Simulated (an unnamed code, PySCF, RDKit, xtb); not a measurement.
# MoHSO2F: which of the isomers drawn lies lowest?, part 2 of 2

A sample of isomers of MoHSO2F is drawn. Aim: find which of them has the lowest free energy at 298.15 K, then its properties. The sample is small against all isomers, and the most stable one of this formula need not be in it. One structure proposed beforehand is put among the starts (marked given), to see whether the search confirms or beats it.

xtb, the unnamed code and PySCF; isolated molecules.

## (13) Density, orbitals and dipole (PBE0/def2-TZVPD)

input.yaml

```yaml
crystal:
  periodic: [false, false, false]
  atoms:
    - {symbol: F, position_ang: [-2.496490, 1.455069, 1.706807]}
    - {symbol: Mo, position_ang: [-2.507581, -0.384787, 1.753659]}
    - {symbol: O, position_ang: [-2.904646, -0.916789, 3.276427]}
    - {symbol: O, position_ang: [-0.848541, -1.069429, 1.315023]}
    - {symbol: S, position_ang: [-3.945994, -1.114844, 0.396219]}
    - {symbol: H, position_ang: [-0.585071, -1.450675, 0.467885]}
basis:
  gaussian:
    orbitals: def2-TZVPD
hamiltonian:
  xc: {name: PBE0}
output:
  forces: true
  orbitals: {seedname: orbitals}
```

Run with:

```
$ dft run input.yaml --threads 2 --pin off --max-ram 5220MiB --events-out events.jsonl --progress --plain --runs-dir runs
```

The program printed, cut to the lines that bear on the results:

```text
Warning: RAYON_NUM_THREADS=2 ignored (pool sized by the plan → 2); use --threads N
Functional definition: PBE0
  name "PBE0"
[...]
1309 factors; their error is unknown
[...]
mean field -19515.86071703 eV, -717.1946530252 hartree, gradient 4.4e-5 eV, S^2 0.000000; 0 other end points of the search recorded, 0 dependent functions left out
[...]
reference -19515.86077057 eV, -717.1946549930 hartree; 28, 28 occupied and 187, 187 virtual orbitals, 1309 factors
Total energy: -19515.86077057 eV, -717.1946549930 hartree
Atom 0 at    -2.496490     1.455069     1.706807 Å, force     0.005551     0.061050     0.010785 eV/Å
Atom 1 at    -2.507581    -0.384787     1.753659 Å, force    -0.198549    -0.020512    -0.303991 eV/Å
Atom 2 at    -2.904646    -0.916789     3.276427 Å, force    -0.032072    -0.051888     0.188543 eV/Å
Atom 3 at    -0.848541    -1.069429     1.315023 Å, force     0.282962    -0.134201    -0.125506 eV/Å
Atom 4 at    -3.945994    -1.114844     0.396219 Å, force     0.069550     0.047560     0.078342 eV/Å
Atom 5 at    -0.585071    -1.450675     0.467885 Å, force    -0.127441     0.097991     0.151827 eV/Å
Dipole moment:     0.363588    -0.144861    -0.393130 e Å
```

It took 6.6 s on 2 threads of Arm Neoverse V2, shared host; peak memory 0.59 GiB.

## (14) Frequencies after a tight-binding relaxation (GFN2-xTB)

start.xyz

```xyz
6
c641b
F     -2.496490     1.455069     1.706807
Mo    -2.507581    -0.384787     1.753659
O     -2.904646    -0.916789     3.276427
O     -0.848541    -1.069429     1.315023
S     -3.945994    -1.114844     0.396219
H     -0.585071    -1.450675     0.467885
```

Run with:

```
$ xtb start.xyz --gfn 2 --ohess tight
```

The program printed, cut to the lines that bear on the results:

```text
* xtb version 6.7.1
[...]
          :  # basis functions                  33          :
[...]
          :  # electrons                        32          :
[...]
          :  Hamiltonian                  GFN2-xTB          :
[...]
          :  net charge                          0          :
          :  unpaired electrons                  0          :
[...]
   *** convergence criteria satisfied after 16 iterations ***
[...]
   *** GEOMETRY OPTIMIZATION CONVERGED AFTER 17 ITERATIONS ***
[...]
   *** convergence criteria satisfied after 3 iterations ***
[...]
         ::                     SUMMARY                     ::
         :::::::::::::::::::::::::::::::::::::::::::::::::::::
         :: total energy             -18.813925496105 Eh    ::
         :: gradient norm              0.000027053660 Eh/a0 ::
         :: HOMO-LUMO gap              2.467872380727 eV    ::
         ::.................................................::
         :: SCC energy               -18.891128885499 Eh    ::
         :: -> isotropic ES            0.117498559666 Eh    ::
         :: -> anisotropic ES         -0.000008061106 Eh    ::
         :: -> anisotropic XC          0.004246095249 Eh    ::
         :: -> dispersion             -0.004621885016 Eh    ::
         :: repulsion energy           0.077203389394 Eh    ::
         :: add. restraining           0.000000000000 Eh    ::
         :: total charge              -0.000000000000 e     ::
         :::::::::::::::::::::::::::::::::::::::::::::::::::::
[...]
        16        2.0000           -0.4079271             -11.1003 (HOMO)
        17                         -0.3172346              -8.6324 (LUMO)
[...]
     #   Z          covCN         q      C6AA      α(0)
     1   9          0.736    -0.276    12.062     4.102
     2  42          3.264     1.049   339.595    44.337
     3   8          0.804    -0.456    22.861     6.409
     4   8          1.609    -0.434    21.541     6.264
     5  16          0.919    -0.255   149.988    20.715
     6   1          0.806     0.372     0.539     1.153
[...]
          | TOTAL ENERGY              -18.813925496107 Eh   |
          | TOTAL ENTHALPY            -18.787847561428 Eh   |
          | TOTAL FREE ENERGY         -18.827436425592 Eh   |
          | GRADIENT NORM               0.000027068371 Eh/α |
[...]
```

## (15) Electronic excitations (TD-CAM-B3LYP/def2-SVPD)

An in-house driver calls PySCF's response routines at TD-CAM-B3LYP/def2-SVPD; it has no typed input.

The program printed:

```text
coarse grid: 32624 points
cycle   1  E = -716.7116243073  dE = -7.571e+00  |g| = 1.332e+00  |ddm| = 3.922e+00
cycle   2  E = -714.4931807242  dE =  2.218e+00  |g| = 3.656e+00  |ddm| = 3.319e+00
cycle   3  E = -716.9707060410  dE = -2.478e+00  |g| = 5.952e-01  |ddm| = 2.709e+00
cycle   4  E = -717.0282097342  dE = -5.750e-02  |g| = 2.447e-01  |ddm| = 6.203e-01
cycle   5  E = -717.0389104551  dE = -1.070e-02  |g| = 5.506e-02  |ddm| = 2.392e-01
cycle   6  E = -717.0395689316  dE = -6.585e-04  |g| = 1.908e-02  |ddm| = 8.342e-02
cycle   7  E = -717.0396375627  dE = -6.863e-05  |g| = 1.001e-02  |ddm| = 2.752e-02
cycle   8  E = -717.0396652674  dE = -2.770e-05  |g| = 2.181e-03  |ddm| = 1.454e-02
cycle   9  E = -717.0396672852  dE = -2.018e-06  |g| = 1.231e-03  |ddm| = 3.678e-03
final grid: 65544 points
cycle  10  E = -717.0394918017  dE = -1.932e-07  |g| = 1.956e-03  |ddm| = 3.361e-03
cycle  11  E = -717.0394901319  dE =  1.670e-06  |g| = 3.638e-03  |ddm| = 4.314e-03
cycle  12  E = -717.0394925950  dE = -2.463e-06  |g| = 6.901e-04  |ddm| = 3.146e-03
cycle  13  E = -717.0394926996  dE = -1.046e-07  |g| = 1.231e-04  |ddm| = 5.769e-04
cycle  14  E = -717.0394927352  dE = -3.561e-08  |g| = 1.213e-04  |ddm| = 7.992e-04
cycle  15  E = -717.0394927403  dE = -5.122e-09  |g| = 3.490e-05  |ddm| = 2.292e-04
cycle  16  E = -717.0394927408  dE = -4.737e-10  |g| = 9.160e-06  |ddm| = 6.707e-05
converged SCF energy = -717.0394927408

Static polarisability (au): isotropic 66.017, principal 53.530 60.675 83.846

Singlet excitations
state   eV       nm        f      main configurations
  1   2.9774    416.4   0.00025   H->L 0.96
  2   3.5325    351.0   0.00252   H->L+1 0.78, H-1->L 0.20
  3   3.9386    314.8   0.00497   H-1->L+1 0.91
  4   4.4183    280.6   0.02203   H-1->L 0.42, H-2->L+1 0.16, H->L+2 0.12
  5   4.5372    273.3   0.00316   H-2->L 0.88
  6   4.9850    248.7   0.00288   H->L+2 0.52, H-2->L+1 0.35
  7   5.2182    237.6   0.00912   H->L+3 0.69, H-2->L+1 0.13
  8   5.3412    232.1   0.03109   H->L+2 0.22, H->L+3 0.15, H-2->L+1 0.14

Triplet excitations (Tamm-Dancoff, eV): 2.6687 2.8124 3.0776
```

The roots found:

```tsv
excited state	energy (eV)	strength
1	2.977	0.0003
2	3.533	0.0025
3	3.939	0.0050
4	4.418	0.0220
5	4.537	0.0032
6	4.985	0.0029
7	5.218	0.0091
8	5.341	0.0311
```

## (16) The cation at the same geometry (PBE0/def2-TZVPD)

input.yaml

```yaml
crystal:
  periodic: [false, false, false]
  atoms:
    - symbol: F
      position_ang: [-2.496490, 1.455069, 1.706807]
    - symbol: Mo
      position_ang: [-2.507581, -0.384787, 1.753659]
    - symbol: O
      position_ang: [-2.904646, -0.916789, 3.276427]
    - symbol: O
      position_ang: [-0.848541, -1.069429, 1.315023]
    - symbol: S
      position_ang: [-3.945994, -1.114844, 0.396219]
    - symbol: H
      position_ang: [-0.585071, -1.450675, 0.467885]
basis:
  gaussian:
    orbitals: def2-TZVPD
total_charge: 1
magnetization:
  spin_polarized: true
  initial_magnetization: 1
hamiltonian:
  xc: pbe0
```

Run with:

```
$ dft run input.yaml --threads 2 --pin off --max-ram 5220MiB --events-out events.jsonl --progress --plain --runs-dir runs
```

The program printed:

```text
Warning: RAYON_NUM_THREADS=2 ignored (pool sized by the plan → 2); use --threads N
[... 2 set-up lines as earlier in the session ...]
  parameter a = 0.25
  parameter kappa = 0.804
  parameter beta = 0.06672455060314922
  exchange = (1 - a)*pbe_x(kappa = kappa, mu = beta*pi^2/3) + a*exact_x
  correlation = pbe_c(beta = beta)
1309 factors; their error is unknown
mean field evaluation 1: about -19480.2803 eV, gradient 8.5e1 eV
mean field evaluation 2: about -19203.2149 eV, gradient 2.4e2 eV
mean field evaluation 4: about -19493.5955 eV, gradient 5.7e1 eV
mean field evaluation 8: about -19505.5409 eV, gradient 2.2e0 eV
mean field evaluation 16: about -19505.6772 eV, gradient 1.7e-2 eV
mean field evaluation 32: about -19505.6772 eV, gradient 3.2e-5 eV
mean field -19505.67722582 eV, -716.8204166260 hartree, gradient 3.2e-5 eV, S^2 0.776704; 2 other end points of the search recorded, 0 dependent functions left out
reference -19505.67727403 eV, -716.8204183976 hartree; 28, 27 occupied and 187, 188 virtual orbitals, 1309 factors
Total energy: -19505.67727403 eV, -716.8204183976 hartree
```

Run time: 15 s. Hardware: 2 threads of Arm Neoverse V2, shared host; peak memory 0.74 GiB.

Difference from the parent: 10.18 eV.

## (17) The anion at the same geometry (PBE0/def2-TZVPD)

input.yaml

```yaml
crystal:
  periodic: [false, false, false]
  atoms:
    - {symbol: F, position_ang: [-2.496490, 1.455069, 1.706807]}
    - {symbol: Mo, position_ang: [-2.507581, -0.384787, 1.753659]}
    - {symbol: O, position_ang: [-2.904646, -0.916789, 3.276427]}
    - {symbol: O, position_ang: [-0.848541, -1.069429, 1.315023]}
    - {symbol: S, position_ang: [-3.945994, -1.114844, 0.396219]}
    - {symbol: H, position_ang: [-0.585071, -1.450675, 0.467885]}
basis:
  gaussian: {orbitals: def2-TZVPD}
total_charge: -1
magnetization: {spin_polarized: true, initial_magnetization: 1}
hamiltonian: {xc: pbe0}
scf: {lower_state_search: off}
```

Run with:

```
$ dft run input.yaml --threads 2 --pin off --max-ram 5220MiB --events-out events.jsonl --progress --plain --runs-dir runs
```

The program printed, cut to the lines that bear on the results:

```text
Warning: RAYON_NUM_THREADS=2 ignored (pool sized by the plan → 2); use --threads N
[... 2 set-up lines as earlier in the session ...]
[...]
1309 factors; their error is unknown
[...]
mean field -19517.23854627 eV, -717.2452873161 hartree, gradient 8.9e-6 eV, S^2 0.755102; 0 other end points of the search recorded, 0 dependent functions left out
reference -19517.23859215 eV, -717.2452890022 hartree; 29, 28 occupied and 186, 187 virtual orbitals, 1309 factors
Total energy: -19517.23859215 eV, -717.2452890022 hartree
Checks for a lower state left out: stability, starts, cluster_reference, orbital_swaps, neighbouring_geometries, increment
```

Run time: 9.6 s. Hardware: 2 threads of Arm Neoverse V2, shared host; peak memory 0.66 GiB.

Parent less the species with the added electron: 1.38 eV.

## (18) The triplet at the same geometry (PBE0/def2-TZVPD)

input.yaml: that of step 17 with these lines changed.

```diff
@@ -1 +1,4 @@
+basis:
+  gaussian:
+    orbitals: def2-TZVPD
 crystal:
@@ -9,7 +12,6 @@
     - {symbol: H, position_ang: [-0.585071, -1.450675, 0.467885]}
-basis:
-  gaussian: {orbitals: def2-TZVPD}
-total_charge: -1
-magnetization: {spin_polarized: true, initial_magnetization: 1}
-hamiltonian: {xc: pbe0}
-scf: {lower_state_search: off}
+magnetization:
+  spin_polarized: true
+  initial_magnetization: 2
+hamiltonian:
+  xc: pbe0
```

Run with:

```
$ dft run input.yaml --threads 2 --pin off --max-ram 5220MiB --events-out events.jsonl --progress --plain --runs-dir runs
```

The program printed, cut to the lines that bear on the results:

```text
Warning: RAYON_NUM_THREADS=2 ignored (pool sized by the plan → 2); use --threads N
[... 7 set-up lines as earlier in the session ...]
1309 factors; their error is unknown
mean field evaluation 1: about -19501.0014 eV, gradient 6.1e1 eV
mean field evaluation 2: about -19365.3479 eV, gradient 1.9e2 eV
mean field evaluation 4: about -19511.4853 eV, gradient 2.2e1 eV
mean field evaluation 8: about -19513.1274 eV, gradient 4.4e-1 eV
mean field evaluation 16: about -19513.2577 eV, gradient 1.2e-1 eV
mean field evaluation 32: about -19513.2582 eV, gradient 6.8e-3 eV
mean field evaluation 64: about -19513.2491 eV, gradient 1.0e0 eV
mean field -19513.25824388 eV, -717.0990139011 hartree, gradient 5.8e-6 eV, S^2 2.012762; 6 other end points of the search recorded, 0 dependent functions left out
reference -19513.25830040 eV, -717.0990159782 hartree; 29, 27 occupied and 186, 188 virtual orbitals, 1309 factors
Total energy: -19513.25830040 eV, -717.0990159782 hartree
```

Wall time 36 s (2 threads of Arm Neoverse V2, shared host); peak memory 1 GiB.

It lies 2.60 eV above the singlet.

## (19) Outcome

This closing draws on all 2 parts.

```
                                                   quantity                                                                  value
                                     lowest structure found                                   [O]=[Mo]([OH])([F])=[S], singlet, C1
                                              next finalist            [O][Mo]([OH])([F])[S] ‡, triplet, 43.5 kcal/mol higher in G
                  share at equilibrium, among the finalists                                                                100.0 %
                                                     funnel  8 starts, 2 minima at GFN2-xTB, 3 screening runs, 3 relaxed, 3 ranked
harmonic wavenumbers, lowest and highest (PBE0-D4/def2-SVP)                                                      192 and 3887 cm⁻¹
                        rotational constants, same geometry                                          0.1114, 0.07701, 0.07083 cm⁻¹
                            dipole moment (PBE0/def2-TZVPD)                                                                 2.66 D
                              HOMO energy (PBE0/def2-TZVPD)                                                               -8.15 eV
                              LUMO energy (PBE0/def2-TZVPD)                                                               -3.28 eV
                            HOMO–LUMO gap (PBE0/def2-TZVPD)                                                                4.87 eV
                 lowest excitation (TD-CAM-B3LYP/def2-SVPD)                                                    2.98 eV (f = 0.000)
               strongest of the states computed, same level                                                    5.34 eV (f = 0.031)
        lowest triplet excitation, same level, Tamm-Dancoff                                                                2.67 eV
                                 vertical ionisation energy                                                               10.18 eV
                                 vertical electron affinity                                                                1.38 eV
                              vertical triplet less singlet                                                               +2.60 eV
```

The search ends on `[O]=[Mo]([OH])([F])=[S]`. The margin of 43.5 kcal/mol over the next finalist is beyond the usual error of the last level; it says nothing of structures that weren't ranked. PBE0-D4/def2-SVP, HF/def2-SVP and MP2/def2-SVP already put its bonding pattern lowest among the structures in one piece. A large T1 diagnostic among the finalists warns that one reference determinant may not suffice. It concerns: the winner; the finalist [F][MoH]1([S])[O][O]1 ‡ (triplet). Spin-orbit coupling, which matters for elements this heavy, is left out. The structure proposed beforehand is the winner. The search is not exhaustive (a finite list of starts, one conformer a finalist), so a lower isomer can't be ruled out. Only 1 drawn pattern was tried, so whole families of isomers are missing, and the result ranks this sample alone. The lowest isomer need not be the one that is made and kept in a bottle, which depends on barriers.

‡ marks the bonded skeleton alone, with all bonds drawn single: no Lewis structure was assigned that passes a check against the bond lengths.
